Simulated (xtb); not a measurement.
# A workflow on B2H4SO (SMILES BB(O)S)

We compute an optimisation with harmonic vibrations (singlet B2H4SO, GFN2-xTB), then an optimisation with harmonic vibrations (singlet B2H3SO−, GFN2-xTB), then an optimisation with harmonic vibrations (singlet B2H3SO−, GFN2-xTB), then an optimisation with harmonic vibrations (singlet B2H3SO−, GFN2-xTB) of B2H4OS and its partners. 

Program for the calculation: xtb 6.7.1.

1 further run of the same task is left out (it didn't finish).

## (1) The system as given

B2H4SO: 8 atoms, total charge 0, spin state singlet. SMILES: `BB(O)S`. Geometry: relaxed at GFN2-xTB. This is one conformer, not always the lowest. The run starts from this shape.

Bond lengths: B1–B2 1.644 Å, B2–O3 1.328 Å, B2–S4 1.860 Å, B1–H5 1.171 Å, B1–H6 1.172 Å, O3–H7 0.959 Å, S4–H8 1.327 Å. Angles: B1–B2–O3 131.5°, B1–B2–S4 110.3°, O3–B2–S4 118.2°, B2–B1–H5 121.8°, B2–B1–H6 121.7°, B2–O3–H7 119.7°, B2–S4–H8 97.9°, H5–B1–H6 115.7°.

## (2) An optimisation with harmonic vibrations at GFN2-xTB (run 1)

Contents of coord:

```
$coord
      0.243113265933      2.379240779949      0.052439899958  b
      0.652654711662     -0.693586179521      0.269682815245  b
      2.602171770871     -2.060217215590      1.063802424597  o
     -2.224585593909     -2.386081588520     -0.833747166185  s
      0.615030264521      3.474828397962     -1.833752436814  h
     -0.775902649510      3.531765846097      1.645667995630  h
      2.492529861120     -3.870007925144      1.054731739199  h
     -3.604992733426     -0.375923217972     -1.418825271630  h
$end
```

Run with:

```sh
$ xtb coord --ohess --gfn2 | tee coord.out
```

Output:

```text
* xtb version 6.7.1
[...]
          :  # basis functions                  26          :
[...]
          :  # electrons                        22          :
[...]
          :  Hamiltonian                  GFN2-xTB          :
[...]
          :  net charge                          0          :
          :  unpaired electrons                  0          :
[...]
   *** convergence criteria satisfied after 12 iterations ***
[...]
   *** GEOMETRY OPTIMIZATION CONVERGED AFTER 1 ITERATIONS ***
[...]
   *** convergence criteria satisfied after 3 iterations ***
[...]
         ::                     SUMMARY                     ::
         :::::::::::::::::::::::::::::::::::::::::::::::::::::
         :: total energy             -11.848503369492 Eh    ::
         :: gradient norm              0.000810520081 Eh/a0 ::
         :: HOMO-LUMO gap              3.031792457863 eV    ::
         ::.................................................::
         :: SCC energy               -11.930759781123 Eh    ::
         :: -> isotropic ES            0.060375130675 Eh    ::
         :: -> anisotropic ES          0.003931630531 Eh    ::
         :: -> anisotropic XC         -0.002027851694 Eh    ::
         :: -> dispersion             -0.003628415807 Eh    ::
         :: repulsion energy           0.082256411631 Eh    ::
         :: add. restraining           0.000000000000 Eh    ::
         :: total charge               0.000000000000 e     ::
         :::::::::::::::::::::::::::::::::::::::::::::::::::::
[...]
        11        2.0000           -0.3825714             -10.4103 (HOMO)
        12                         -0.2711551              -7.3785 (LUMO)
[...]
     #   Z          covCN         q      C6AA      α(0)
     1   5 b        2.854     0.171    18.655     7.211
     2   5 b        2.647     0.319    16.988     6.949
     3   8 o        1.597    -0.425    21.372     6.239
     4  16 s        1.834    -0.360   156.822    21.078
     5   1 h        0.939    -0.081     4.940     3.475
     6   1 h        0.938    -0.081     4.948     3.478
     7   1 h        0.805     0.311     0.689     1.303
     8   1 h        0.923     0.146     1.421     1.864
[...]
molecular dipole:
                 x           y           z       tot (Debye)
 q only:        0.208       0.093       0.079
   full:        0.251       0.092       0.096       0.722
molecular quadrupole (traceless):
[...]
          | TOTAL ENERGY              -11.848503369492 Eh   |
          | TOTAL ENTHALPY            -11.795290894765 Eh   |
          | TOTAL FREE ENERGY         -11.831188292989 Eh   |
          | GRADIENT NORM               0.000810518950 Eh/α |
[...]
```

Standard error:

```text
normal termination of xtb
```

It also wrote vibspectrum:

```text
$vibrational spectrum
#  mode     symmetry     wave number   IR intensity    selection rules
#                         cm**(-1)      (km*mol⁻¹)        IR
     1                      -0.00         0.00000          -
     2                      -0.00         0.00000          -
     3                       0.00         0.00000          -
     4                       0.00         0.00000          -
     5                       0.00         0.00000          -
     6                       0.00         0.00000          -
     7        a            114.04         4.16594         YES
     8        a            199.54         7.32826         YES
     9        a            310.32        18.17167         YES
    10        a            311.87        20.52927         YES
    11        a            328.63         3.43201         YES
    12        a            568.11        27.28713         YES
    13        a            626.21       207.64976         YES
    14        a            720.50         6.13799         YES
    15        a            724.50         0.11004         YES
    16        a            772.91       166.86164         YES
    17        a            821.29         7.30796         YES
    18        a            970.48       343.19100         YES
    19        a           1181.51        25.90823         YES
    20        a           1334.96       201.68596         YES
    21        a           2453.47       118.29299         YES
    22        a           2629.57        67.94729         YES
    23        a           2654.04       106.86044         YES
    24        a           3560.51        17.78942         YES
$end
```

Wall time 0.11 s (1 thread of Intel Xeon 6975P-C (Granite Rapids), shared host).

## (3) B2H3SO−: an optimisation with harmonic vibrations at GFN2-xTB (run 2)

Contents of mol.coord:

```
$coord
      0.243113265933      2.379240779949      0.052439899958  b
      0.652654711662     -0.693586179521      0.269682815245  b
      2.602171770871     -2.060217215590      1.063802424597  o
     -2.224585593909     -2.386081588520     -0.833747166185  s
     -0.775902649510      3.531765846097      1.645667995630  h
      2.492529861120     -3.870007925144      1.054731739199  h
     -3.604992733426     -0.375923217972     -1.418825271630  h
$end
```

Run with:

```sh
$ xtb --chrg -1 --ohess --gfn 2 -P 1 -- mol.coord | tee xtb.out
```

Output:

```text
* xtb version 6.7.1
[...]
          :  # basis functions                  25          :
[...]
          :  # electrons                        22          :
[...]
          :  Hamiltonian                  GFN2-xTB          :
[...]
          :  net charge                         -1          :
          :  unpaired electrons                  0          :
[...]
   *** convergence criteria satisfied after 13 iterations ***
[...]
   *** GEOMETRY OPTIMIZATION CONVERGED AFTER 27 ITERATIONS ***
[...]
   *** convergence criteria satisfied after 3 iterations ***
[...]
         ::                     SUMMARY                     ::
         :::::::::::::::::::::::::::::::::::::::::::::::::::::
         :: total energy             -11.444156110604 Eh    ::
         :: gradient norm              0.000497400519 Eh/a0 ::
         :: HOMO-LUMO gap              1.167400525260 eV    ::
         ::.................................................::
         :: SCC energy               -11.518647333642 Eh    ::
         :: -> isotropic ES            0.200134026319 Eh    ::
         :: -> anisotropic ES          0.003598867264 Eh    ::
         :: -> anisotropic XC         -0.005674074871 Eh    ::
         :: -> dispersion             -0.004115168376 Eh    ::
         :: repulsion energy           0.074491223038 Eh    ::
         :: add. restraining           0.000000000000 Eh    ::
         :: total charge              -1.000000000000 e     ::
         :::::::::::::::::::::::::::::::::::::::::::::::::::::
[...]
        11        2.0000           -0.0559191              -1.5216 (HOMO)
        12                         -0.0130178              -0.3542 (LUMO)
[...]
     #   Z          covCN         q      C6AA      α(0)
     1   5 b        1.918    -0.002    44.384    14.021
     2   5 b        2.585     0.192    19.168     7.454
     3   8 o        1.588    -0.593    25.038     6.753
     4  16 s        1.752    -0.664   171.885    22.068
     5   1 h        0.934    -0.246    15.031     6.062
     6   1 h        0.806     0.226     0.992     1.564
     7   1 h        0.923     0.087     1.905     2.158
[...]
molecular dipole:
                 x           y           z       tot (Debye)
 q only:        0.262       0.922       0.383
   full:        0.234       0.961       0.447       2.759
molecular quadrupole (traceless):
[...]
          | TOTAL ENERGY              -11.444156110604 Eh   |
          | TOTAL ENTHALPY            -11.402873127570 Eh   |
          | TOTAL FREE ENERGY         -11.440274357965 Eh   |
          | GRADIENT NORM               0.000497455478 Eh/α |
[...]
```

Standard error:

```text
normal termination of xtb
```

It also wrote vibspectrum:

```text
$vibrational spectrum
#  mode     symmetry     wave number   IR intensity    selection rules
#                         cm**(-1)      (km*mol⁻¹)        IR
     1                      -0.00         0.00000          -
     2                      -0.00         0.00000          -
     3                       0.00         0.00000          -
     4                       0.00         0.00000          -
     5                       0.00         0.00000          -
     6                       0.00         0.00000          -
     7        a            124.33        24.52863         YES
     8        a            144.37        34.10428         YES
     9        a            179.15       123.69574         YES
    10        a            251.93         6.27580         YES
    11        a            293.54        47.03945         YES
    12        a            377.60        36.50015         YES
    13        a            445.30        32.76087         YES
    14        a            562.35       100.55721         YES
    15        a            597.66        18.65669         YES
    16        a            761.08       174.11434         YES
    17        a            957.15       145.85123         YES
    18        a           1482.05       153.97740         YES
    19        a           2440.73       156.09902         YES
    20        a           2479.46       526.95826         YES
    21        a           3641.22        12.57659         YES
$end
```

Wall time 0.14 s (1 thread of Intel Xeon 6975P-C (Granite Rapids), shared host).

## (4) B2H3SO−: an optimisation with harmonic vibrations at GFN2-xTB (run 3)

Edit mol.coord of step 3 so:

```diff
@@ -5,4 +5,4 @@
      -2.224585593909     -2.386081588520     -0.833747166185  s
+      0.615030264521      3.474828397962     -1.833752436814  h
      -0.775902649510      3.531765846097      1.645667995630  h
-      2.492529861120     -3.870007925144      1.054731739199  h
      -3.604992733426     -0.375923217972     -1.418825271630  h
```

Run with:

```sh
$ xtb mol.coord -c -1 --ohess > out.txt 2> xtb.err
```

Output:

```text
* xtb version 6.7.1
[...]
          :  # basis functions                  25          :
[...]
          :  # electrons                        22          :
[...]
          :  Hamiltonian                  GFN2-xTB          :
[...]
          :  net charge                         -1          :
          :  unpaired electrons                  0          :
[...]
   *** convergence criteria satisfied after 12 iterations ***
[...]
   *** GEOMETRY OPTIMIZATION CONVERGED AFTER 24 ITERATIONS ***
[...]
   *** convergence criteria satisfied after 3 iterations ***
[...]
         ::                     SUMMARY                     ::
         :::::::::::::::::::::::::::::::::::::::::::::::::::::
         :: total energy             -11.603706892057 Eh    ::
         :: gradient norm              0.000355194006 Eh/a0 ::
         :: HOMO-LUMO gap              4.910403786536 eV    ::
         ::.................................................::
         :: SCC energy               -11.687654858264 Eh    ::
         :: -> isotropic ES            0.185895216004 Eh    ::
         :: -> anisotropic ES          0.002387931035 Eh    ::
         :: -> anisotropic XC         -0.000328978939 Eh    ::
         :: -> dispersion             -0.004851671306 Eh    ::
         :: repulsion energy           0.083947966206 Eh    ::
         :: add. restraining           0.000000000000 Eh    ::
         :: total charge              -1.000000000000 e     ::
         :::::::::::::::::::::::::::::::::::::::::::::::::::::
[...]
        11        2.0000           -0.1633073              -4.4438 (HOMO)
        12                          0.0171467               0.4666 (LUMO)
[...]
     #   Z          covCN         q      C6AA      α(0)
     1   5 b        3.665     0.177    19.444     7.161
     2   5 b        1.753     0.297    35.431    12.543
     3   8 o        0.789    -0.523    24.335     6.612
     4  16 s        1.790    -0.614   169.323    21.902
     5   1 h        0.920    -0.224    12.828     5.602
     6   1 h        0.920    -0.224    12.832     5.602
     7   1 h        0.923     0.111     1.684     2.030
[...]
molecular dipole:
                 x           y           z       tot (Debye)
 q only:        0.041       0.531       0.011
   full:        0.283       0.845       0.103       2.279
molecular quadrupole (traceless):
[...]
          | TOTAL ENERGY              -11.603706892057 Eh   |
          | TOTAL ENTHALPY            -11.561601730350 Eh   |
          | TOTAL FREE ENERGY         -11.596961230477 Eh   |
          | GRADIENT NORM               0.000355205112 Eh/α |
[...]
```

Standard error:

```text
normal termination of xtb
```

It also wrote vibspectrum:

```text
$vibrational spectrum
#  mode     symmetry     wave number   IR intensity    selection rules
#                         cm**(-1)      (km*mol⁻¹)        IR
     1                      -0.00         0.00000          -
     2                      -0.00         0.00000          -
     3                       0.00         0.00000          -
     4                       0.00         0.00000          -
     5                       0.00         0.00000          -
     6                       0.00         0.00000          -
     7        a            116.07         1.13485         YES
     8        a            151.30        18.58688         YES
     9        a            270.79        43.38966         YES
    10        a            377.21        39.32180         YES
    11        a            531.01         1.00569         YES
    12        a            627.78         6.23091         YES
    13        a            728.38         0.00232         NO
    14        a            736.71         2.69622         YES
    15        a            915.66        17.75238         YES
    16        a           1024.70       194.22288         YES
    17        a           1234.82       111.65451         YES
    18        a           1980.43       373.08880         YES
    19        a           2214.85       421.86034         YES
    20        a           2275.18       208.78003         YES
    21        a           2417.41       268.26179         YES
$end
```

Run time: 0.13 s. Hardware: 1 thread of Intel Xeon 6975P-C (Granite Rapids), shared host.

## (5) B2H3SO−: an optimisation with harmonic vibrations at GFN2-xTB (run 4)

Contents of input.inp:

```
$chrg -1
$spin 0
$end
```

Edit mol.coord of step 4 so:

```diff
@@ -7,3 +7,3 @@
      -0.775902649510      3.531765846097      1.645667995630  h
-     -3.604992733426     -0.375923217972     -1.418825271630  h
+      2.492529861120     -3.870007925144      1.054731739199  h
 $end
```

Run with:

```sh
$ xtb mol.coord --ohess -I input.inp --gfn 2 --parallel 1 > run.log
```

Output:

```text
* xtb version 6.7.1
[...]
          :  # basis functions                  25          :
[...]
          :  # electrons                        22          :
[...]
          :  Hamiltonian                  GFN2-xTB          :
[...]
          :  net charge                         -1          :
          :  unpaired electrons                  0          :
[...]
   *** convergence criteria satisfied after 15 iterations ***
[...]
   *** GEOMETRY OPTIMIZATION CONVERGED AFTER 13 ITERATIONS ***
[...]
   *** convergence criteria satisfied after 3 iterations ***
[...]
         ::                     SUMMARY                     ::
         :::::::::::::::::::::::::::::::::::::::::::::::::::::
         :: total energy             -11.564908014127 Eh    ::
         :: gradient norm              0.000309997792 Eh/a0 ::
         :: HOMO-LUMO gap              4.214675119305 eV    ::
         ::.................................................::
         :: SCC energy               -11.634421286683 Eh    ::
         :: -> isotropic ES            0.207698529054 Eh    ::
         :: -> anisotropic ES         -0.002749458105 Eh    ::
         :: -> anisotropic XC         -0.002054796311 Eh    ::
         :: -> dispersion             -0.004545119470 Eh    ::
         :: repulsion energy           0.069513272555 Eh    ::
         :: add. restraining           0.000000000000 Eh    ::
         :: total charge              -1.000000000000 e     ::
         :::::::::::::::::::::::::::::::::::::::::::::::::::::
[...]
        11        2.0000           -0.1375080              -3.7418 (HOMO)
        12                          0.0173786               0.4729 (LUMO)
[...]
     #   Z          covCN         q      C6AA      α(0)
     1   5 b        3.651     0.169    19.513     7.187
     2   5 b        2.658     0.316    16.980     6.938
     3   8 o        1.593    -0.534    23.685     6.568
     4  16 s        1.731    -0.741   175.990    22.330
     5   1 h        0.924    -0.234    13.735     5.796
     6   1 h        0.924    -0.234    13.737     5.796
     7   1 h        0.805     0.258     0.863     1.459
[...]
molecular dipole:
                 x           y           z       tot (Debye)
 q only:        1.044      -0.258       0.419
   full:        1.192      -0.400       0.481       3.420
molecular quadrupole (traceless):
[...]
          | TOTAL ENERGY              -11.564908014127 Eh   |
          | TOTAL ENTHALPY            -11.520672381673 Eh   |
          | TOTAL FREE ENERGY         -11.553954216609 Eh   |
          | GRADIENT NORM               0.000309961586 Eh/α |
[...]
```

Standard error:

```text
normal termination of xtb
```

Wall time 0.12 s (1 thread of Intel Xeon 6975P-C (Granite Rapids), shared host).

## (6) Results

```
                                       quantity          value
       run 1, GFN2-xTB: total energy at the end   -11.84850 Eh
                 run 1, GFN2-xTB: dipole moment         0.72 D
                   run 1, GFN2-xTB: HOMO energy      -10.41 eV
                   run 1, GFN2-xTB: LUMO energy       -7.38 eV
                 run 1, GFN2-xTB: HOMO–LUMO gap        3.03 eV
             run 1, GFN2-xTB: dispersion energy   -9.53 kJ/mol
run 1, GFN2-xTB: mean polarisability (D4 model)     51.6 bohr³
    run 1, GFN2-xTB: lowest harmonic wavenumber       114 cm⁻¹
   run 1, GFN2-xTB: highest harmonic wavenumber      3561 cm⁻¹
             run 1, GFN2-xTB: zero-point energy   121.3 kJ/mol
        B2H3SO−, run 2: total energy at the end   -11.44416 Eh
                    B2H3SO−, run 2: HOMO energy       -1.52 eV
                    B2H3SO−, run 2: LUMO energy       -0.35 eV
                  B2H3SO−, run 2: HOMO–LUMO gap        1.17 eV
              B2H3SO−, run 2: dispersion energy  -10.80 kJ/mol
 B2H3SO−, run 2: mean polarisability (D4 model)     60.1 bohr³
     B2H3SO−, run 2: lowest harmonic wavenumber       124 cm⁻¹
    B2H3SO−, run 2: highest harmonic wavenumber      3641 cm⁻¹
              B2H3SO−, run 2: zero-point energy    88.2 kJ/mol
        B2H3SO−, run 3: total energy at the end   -11.60371 Eh
                    B2H3SO−, run 3: HOMO energy       -4.44 eV
                    B2H3SO−, run 3: LUMO energy        0.47 eV
                  B2H3SO−, run 3: HOMO–LUMO gap        4.91 eV
              B2H3SO−, run 3: dispersion energy  -12.74 kJ/mol
 B2H3SO−, run 3: mean polarisability (D4 model)     61.5 bohr³
     B2H3SO−, run 3: lowest harmonic wavenumber       116 cm⁻¹
```

In words: All 18 modes (run 1, GFN2-xTB) are real, so the shape is a minimum at this level. Mulliken charges (run 1, GFN2-xTB) run from -0.42 on O3 to +0.32 on B2. All 15 modes (B2H3SO−, run 2) are real, so the shape is a minimum at this level. Mulliken charges (B2H3SO−, run 2) run from -0.66 on S4 to +0.23 on H6. All 15 modes (B2H3SO−, run 3) are real, so the shape is a minimum at this level. All 15 modes (B2H3SO−, run 4) are real, so the shape is a minimum at this level.
